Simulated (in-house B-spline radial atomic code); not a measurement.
**Lr¹⁹⁺: excited configurations in jj coupling**

How much energy does it take to promote electrons of Lr¹⁹⁺ to other shells? Each configuration is solved by itself and compared with the reference.

Method: Dirac-Hartree-Fock, average of configuration, Fermi nucleus, basis-set limit. Code: in-house B-spline radial atomic code version 1.

**1. What is computed**

| Quantity | Value |
| --- | --- |
| element | lawrencium (Z = 103) |
| charge | +19 |
| electrons | 84 |
| configuration | 1s2 2s2 2p6 3s2 3p6 3d10 4s2 4p6 4d10 4f14 5s2 5p6 5d10 5f-4 6s2 |
| Hamiltonian | Dirac-Coulomb |
| nucleus | Fermi, rms radius 5.947 fm |

In configurations, a minus sign after the shell means j = l − 1/2 and a plus sign j = l + 1/2; the count of electrons follows.

Input settings:

```ini
Z = 103
electrons = 84.0
configuration = 1s2 2s2 2p6 3s2 3p6 3d10 4s2 4p6 4d10 4f14 5s2 5p6 5d10 5f-4 6s2
hamiltonian = dirac
method = hf
spin_polarised = False
nucleus = fermi
rms_radius = 5.946506266393366
mass_number = 266
atomic_mass = 266.119874
speed_of_light = 137.035999084
```

This reference run was done before. Its total energy is -37589.695673 hartree, and its levels are (the highest eight at most):

```csv
orbital,occupation,energy (eV),<r> (bohr)
4f7/2,8,-1108.06,0.2907
5s1/2,2,-949.62,0.5318
5p1/2,2,-858.04,0.5455
5p3/2,4,-729.02,0.6151
5d3/2,4,-592.68,0.6513
5d5/2,6,-564.98,0.6722
6s1/2,2,-426.80,0.9924
5f5/2,4,-408.37,0.7527
```

**2. Configuration 1s2 2s2 2p6 3s2 3p6 3d10 4s2 4p6 4d10 4f-5 4f+8 5s2 5p6 5d10 5f+4 6s2 7d+1**

The settings differ from step 1 so:

```diff
@@ -2,3 +2,3 @@
 electrons = 84.0
-configuration = 1s2 2s2 2p6 3s2 3p6 3d10 4s2 4p6 4d10 4f14 5s2 5p6 5d10 5f-4 6s2
+configuration = 1s2 2s2 2p6 3s2 3p6 3d10 4s2 4p6 4d10 4f-5 4f+8 5s2 5p6 5d10 5f+4 6s2 7d+1
 hamiltonian = dirac
```

Main fields of the result record, rounded:

```text
{
  "status": "converged",
  "scf [iteration, energy, orbital gradient]": [
    [1, -37498.6730992, 3.18],
    [2, -37548.0007363, 0.764],
    [3, -37554.3567409, 0.256],
    [4, -37554.917764, 0.09],
    [5, -37554.9723288, 0.0264],
    [6, -37554.9803885, 0.00466],
    [7, -37554.9804854, 0.000116],
    [8, -37554.9804854, 5.2e-06],
    [9, -37554.9804854, 2.64e-07]
  ],
  "energy [hartree]": {"total": -37554.9804854, "kinetic": 49437.0573263, "nuclear": -98728.759888, "coulomb": 12288.7058069, "exact_exchange": -551.98373064},
  "breit [hartree]": {"gaunt": 63.93259, "retardation": -6.627547, "frequency_dependence": -1.736266},
  "qed [hartree]": {"self_energy": 56.60412, "uehling": -17.09867, "wichmann_kroll": 1.019501},
  "recoil [hartree]": 0.04118422,
  "total_with_corrections [hartree]": -37458.8455691,
  "orbitals [hartree, bohr; first row names the columns]": [
    ["name", "occ", "eps", "<r>"],
    ["1s1/2", 2.0, -5683.9892, 0.011431],
    ["2s1/2", 2.0, -1132.6344, 0.047031],
    ["2p1/2", 2.0, -1096.617, 0.037392],
    ["2p3/2", 4.0, -845.4508, 0.049209],
    ["3s1/2", 2.0, -312.6969, 0.12323],
    ["3p1/2", 2.0, -296.05411, 0.11496],
    ["3p3/2", 4.0, -236.03684, 0.13595],
    ["3d3/2", 4.0, -210.47697, 0.11655],
    ["3d5/2", 6.0, -199.45082, 0.12258],
    ["4s1/2", 2.0, -99.10754, 0.26447],
    ["4p1/2", 2.0, -91.228797, 0.26113],
    ["4p3/2", 4.0, -74.425775, 0.29906],
    ["4d3/2", 4.0, -62.114166, 0.29169],
    ["4d5/2", 6.0, -59.306611, 0.30236],
    ["4f5/2", 5.0, -43.257212, 0.28325],
    ["4f7/2", 8.0, -42.546101, 0.28801],
    ["5s1/2", 2.0, -35.984681, 0.52724],
    ["5p1/2", 2.0, -32.452963, 0.53933],
    ["5p3/2", 4.0, -27.807657, 0.60842],
    ["5d3/2", 4.0, -22.35195, 0.6409],
    ["5d5/2", 6.0, -21.827346, 0.66179],
    ["5f7/2", 4.0, -15.605113, 0.74286],
    ["6s1/2", 2.0, -16.21144, 0.97645],
    ["7d5/2", 1.0, -7.0637229, 2.0205]
  ],
  "sum_r [bohr^k]": {"-1": 958.9206, "1": 29.60504, "2": 20.2075},
  "energy_minus_base [hartree]": 34.7151879,
  "energy_minus_base_with_corrections [hartree]": 34.6988696
}
```

It took 1.5 s on 1 thread, shared host.

energy_minus_base is the energy less that of the reference run.

**3. Configuration 1s2 2s2 2p6 3s2 3p6 3d10 4s2 4p6 4d10 4f14 5s2 5p6 5d10 5f-1 5f+2 6s2 9f-1**

Input settings:

```ini
Z = 103
electrons = 84.0
configuration = 1s2 2s2 2p6 3s2 3p6 3d10 4s2 4p6 4d10 4f14 5s2 5p6 5d10 5f-1 5f+2 6s2 9f-1
hamiltonian = dirac
method = hf
spin_polarised = False
nucleus = fermi
rms_radius = 5.946506266393366
mass_number = 266
atomic_mass = 266.119874
speed_of_light = 137.035999084
```

From the record:

```text
{
  "status": "converged",
  "scf [iteration, energy, orbital gradient]": [
    [1, -37528.8589357, 3.04],
    [2, -37572.5518779, 0.667],
    [3, -37577.1614342, 0.231],
    [4, -37577.5687094, 0.0847],
    [5, -37577.6107663, 0.0228],
    [6, -37577.616522, 0.00514],
    [7, -37577.6166703, 0.000305],
    [8, -37577.6166708, 0.000534],
    [9, -37577.6166708, 7.84e-05],
    [10, -37577.6166708, 3.85e-06],
    [11, -37577.6166708, 1.16e-06],
    [12, -37577.6166708, 1.82e-07]
  ],
  "energy [hartree]": {"total": -37577.6166708, "kinetic": 49456.9769677, "nuclear": -98821.9667689, "coulomb": 12342.6424282, "exact_exchange": -555.269297873},
  "breit [hartree]": {"gaunt": 63.95154, "retardation": -6.625697, "frequency_dependence": -1.734702},
  "qed [hartree]": {"self_energy": 56.59179, "uehling": -17.09653, "wichmann_kroll": 1.019373},
  "recoil [hartree]": 0.04116571,
  "total_with_corrections [hartree]": -37481.4697286,
  "orbitals [hartree, bohr; first row names the columns]": [
    ["name", "occ", "eps", "<r>"],
    ["1s1/2", 2.0, -5683.0542, 0.011431],
    ["2s1/2", 2.0, -1131.6254, 0.04703],
    ["2p1/2", 2.0, -1095.6285, 0.037391],
    ["2p3/2", 4.0, -844.43407, 0.049206],
    ["3s1/2", 2.0, -311.62835, 0.12324],
    ["3p1/2", 2.0, -295.03259, 0.11499],
    ["3p3/2", 4.0, -234.95935, 0.13598],
    ["3d3/2", 4.0, -209.51239, 0.11663],
    ["3d5/2", 6.0, -198.33867, 0.1226],
    ["4s1/2", 2.0, -98.351529, 0.26506],
    ["4p1/2", 2.0, -90.532703, 0.26176],
    ["4p3/2", 4.0, -73.762123, 0.30005],
    ["4d3/2", 4.0, -61.575729, 0.29288],
    ["4d5/2", 6.0, -58.635726, 0.30376],
    ["4f5/2", 6.0, -42.578752, 0.28527],
    ["4f7/2", 8.0, -41.766082, 0.29036],
    ["5s1/2", 2.0, -35.819108, 0.5305],
    ["5p1/2", 2.0, -32.358104, 0.54329],
    ["5p3/2", 4.0, -27.709924, 0.61277],
    ["5d3/2", 4.0, -22.423014, 0.64674],
    ["5d5/2", 6.0, -21.716458, 0.66791],
    ["5f5/2", 1.0, -15.738747, 0.7467],
    ["5f7/2", 2.0, -15.621252, 0.75317],
    ["6s1/2", 2.0, -16.346376, 0.98129],
    ["9f5/2", 1.0, -3.2556953, 4.37]
  ],
  "sum_r [bohr^k]": {"-1": 959.8255, "1": 31.67212, "2": 36.79365},
  "energy_minus_base [hartree]": 12.0790025,
  "energy_minus_base_with_corrections [hartree]": 12.0747101
}
```

Run time: 1.9 s. Hardware: 1 thread, shared host.

**4. Configuration 1s2 2s2 2p6 3s2 3p6 3d10 4s2 4p6 4d10 4f14 5s2 5p6 5d-3 5d+6 5f-4 6s2 6p+1**

Input settings:

```ini
Z = 103
electrons = 84.0
configuration = 1s2 2s2 2p6 3s2 3p6 3d10 4s2 4p6 4d10 4f14 5s2 5p6 5d-3 5d+6 5f-4 6s2 6p+1
hamiltonian = dirac
method = hf
spin_polarised = False
nucleus = fermi
rms_radius = 5.946506266393366
mass_number = 266
atomic_mass = 266.119874
speed_of_light = 137.035999084
```

From the record:

```text
{
  "status": "converged",
  "scf [iteration, energy, orbital gradient]": [
    [1, -37532.2652443, 3.05],
    [2, -37575.3514725, 0.749],
    [3, -37580.6378211, 0.247],
    [4, -37581.0939456, 0.0842],
    [5, -37581.1398317, 0.0245],
    [6, -37581.1460522, 0.00521],
    [7, -37581.146182, 0.000117],
    [8, -37581.1461821, 7.16e-06],
    [9, -37581.1461821, 2.39e-07]
  ],
  "energy [hartree]": {"total": -37581.1461821, "kinetic": 49460.0289293, "nuclear": -98872.2190726, "coulomb": 12386.1048597, "exact_exchange": -555.060898472},
  "breit [hartree]": {"gaunt": 63.95107, "retardation": -6.625358, "frequency_dependence": -1.736741},
  "qed [hartree]": {"self_energy": 56.59314, "uehling": -17.09641, "wichmann_kroll": 1.01937},
  "recoil [hartree]": 0.04117691,
  "total_with_corrections [hartree]": -37484.9999371,
  "orbitals [hartree, bohr; first row names the columns]": [
    ["name", "occ", "eps", "<r>"],
    ["1s1/2", 2.0, -5682.5718, 0.011431],
    ["2s1/2", 2.0, -1131.1364, 0.047029],
    ["2p1/2", 2.0, -1095.1332, 0.03739],
    ["2p3/2", 4.0, -843.94945, 0.049204],
    ["3s1/2", 2.0, -311.09528, 0.12324],
    ["3p1/2", 2.0, -294.52186, 0.11499],
    ["3p3/2", 4.0, -234.4149, 0.13598],
    ["3d3/2", 4.0, -209.01624, 0.11665],
    ["3d5/2", 6.0, -197.78021, 0.12258],
    ["4s1/2", 2.0, -97.821087, 0.26507],
    ["4p1/2", 2.0, -89.996912, 0.2618],
    ["4p3/2", 4.0, -73.236533, 0.30002],
    ["4d3/2", 4.0, -61.033482, 0.29335],
    ["4d5/2", 6.0, -58.10255, 0.30372],
    ["4f5/2", 6.0, -42.100511, 0.2851],
    ["4f7/2", 8.0, -41.200198, 0.29049],
    ["5s1/2", 2.0, -35.271338, 0.53024],
    ["5p1/2", 2.0, -31.809615, 0.54352],
    ["5p3/2", 4.0, -27.137079, 0.61264],
    ["5d3/2", 3.0, -22.100466, 0.64744],
    ["5d5/2", 6.0, -21.088644, 0.6686],
    ["5f5/2", 4.0, -15.222963, 0.74622],
    ["6s1/2", 2.0, -15.918815, 0.98725],
    ["6p3/2", 1.0, -13.172639, 1.1395]
  ],
  "sum_r [bohr^k]": {"-1": 960.3134, "1": 28.54593, "2": 16.9776},
  "energy_minus_base [hartree]": 8.54949127,
  "energy_minus_base_with_corrections [hartree]": 8.54450155
}
```

Run time: 1.4 s. Hardware: 1 thread, shared host.

**5. 1s2 2s2 2p6 3s2 3p6 3d10 4s2 4p6 4d10 4f14 5s2 5p6 5d-3 5d+6 5f-4 6s2 9f-1**

Input settings:

```ini
Z = 103
electrons = 84.0
configuration = 1s2 2s2 2p6 3s2 3p6 3d10 4s2 4p6 4d10 4f14 5s2 5p6 5d-3 5d+6 5f-4 6s2 9f-1
hamiltonian = dirac
method = hf
spin_polarised = False
nucleus = fermi
rms_radius = 5.946506266393366
mass_number = 266
atomic_mass = 266.119874
speed_of_light = 137.035999084
```

From the record:

```text
{
  "status": "converged",
  "scf [iteration, energy, orbital gradient]": [
    [1, -37521.5664615, 3.06],
    [2, -37565.9461519, 0.711],
    [3, -37570.7359729, 0.235],
    [4, -37571.1630758, 0.0854],
    [5, -37571.2082389, 0.0253],
    [6, -37571.2139712, 0.00486],
    [7, -37571.2140777, 9.75e-05],
    [8, -37571.2140777, 7.13e-06],
    [9, -37571.2140777, 4.9e-07]
  ],
  "energy [hartree]": {"total": -37571.2140777, "kinetic": 49449.7834559, "nuclear": -98800.1803264, "coulomb": 12333.8072673, "exact_exchange": -554.624474657},
  "breit [hartree]": {"gaunt": 63.93655, "retardation": -6.622495, "frequency_dependence": -1.734754},
  "qed [hartree]": {"self_energy": 56.59157, "uehling": -17.0969, "wichmann_kroll": 1.019395},
  "recoil [hartree]": 0.04116968,
  "total_with_corrections [hartree]": -37475.0795475,
  "orbitals [hartree, bohr; first row names the columns]": [
    ["name", "occ", "eps", "<r>"],
    ["1s1/2", 2.0, -5683.27, 0.011431],
    ["2s1/2", 2.0, -1131.8109, 0.047028],
    ["2p1/2", 2.0, -1095.8151, 0.03739],
    ["2p3/2", 4.0, -844.62047, 0.049204],
    ["3s1/2", 2.0, -311.74579, 0.12324],
    ["3p1/2", 2.0, -295.17668, 0.11498],
    ["3p3/2", 4.0, -235.06128, 0.13597],
    ["3d3/2", 4.0, -209.67144, 0.11665],
    ["3d5/2", 6.0, -198.43123, 0.12258],
    ["4s1/2", 2.0, -98.453295, 0.26506],
    ["4p1/2", 2.0, -90.633167, 0.26177],
    ["4p3/2", 4.0, -73.86275, 0.3],
    ["4d3/2", 4.0, -61.667299, 0.2933],
    ["4d5/2", 6.0, -58.732954, 0.30366],
    ["4f5/2", 6.0, -42.736095, 0.285],
    ["4f7/2", 8.0, -41.832386, 0.2904],
    ["5s1/2", 2.0, -35.865784, 0.53005],
    ["5p1/2", 2.0, -32.411288, 0.54312],
    ["5p3/2", 4.0, -27.716525, 0.61206],
    ["5d3/2", 3.0, -22.688287, 0.64611],
    ["5d5/2", 6.0, -21.666553, 0.66691],
    ["5f5/2", 4.0, -15.793955, 0.74236],
    ["6s1/2", 2.0, -16.368232, 0.98034],
    ["9f5/2", 1.0, -3.2309985, 4.3689]
  ],
  "sum_r [bohr^k]": {"-1": 959.614, "1": 31.72626, "2": 36.84189},
  "energy_minus_base [hartree]": 18.4815956,
  "energy_minus_base_with_corrections [hartree]": 18.4648911
}
```

Wall time 1.5 s (1 thread, shared host).

**6. All configurations in order**

| net move | configuration | energy above the reference (eV) | with Breit, QED, recoil (eV) | largest <r> (bohr) |
| --- | --- | --- | --- | --- |
| 5d3/2 → 6p3/2 | 1s2 2s2 2p6 3s2 3p6 3d10 4s2 4p6 4d10 4f14 5s2 5p6 5d-3 5d+6 5f-4 6s2 6p+1 | 232.64 | 232.51 | 1.14 |
| 3×5f5/2 → 2×5f7/2, 9f5/2 | 1s2 2s2 2p6 3s2 3p6 3d10 4s2 4p6 4d10 4f14 5s2 5p6 5d10 5f-1 5f+2 6s2 9f-1 | 328.69 | 328.57 | 4.37 |
| 5d3/2 → 9f5/2 | 1s2 2s2 2p6 3s2 3p6 3d10 4s2 4p6 4d10 4f14 5s2 5p6 5d-3 5d+6 5f-4 6s2 9f-1 | 502.91 | 502.46 | 4.37 |
| 4f5/2, 4×5f5/2 → 4×5f7/2, 7d5/2 | 1s2 2s2 2p6 3s2 3p6 3d10 4s2 4p6 4d10 4f-5 4f+8 5s2 5p6 5d10 5f+4 6s2 7d+1 | 944.65 | 944.20 | 2.02 |

What this shows: The energies run from 232.64 eV (5d3/2 → 6p3/2) to 944.65 eV (4f5/2, 4×5f5/2 → 4×5f7/2, 7d5/2). 2 of them lie more than 2 % above the ionisation threshold that Koopmans' theorem gives (408.37 eV), where such states can decay by emitting an electron. Two partly filled shells share a symmetry and can mix in the average, which may lower the energy, for: 3×5f5/2 → 2×5f7/2, 9f5/2; 5d3/2 → 9f5/2. These are averages over configurations, without correlation, not spectroscopic levels.
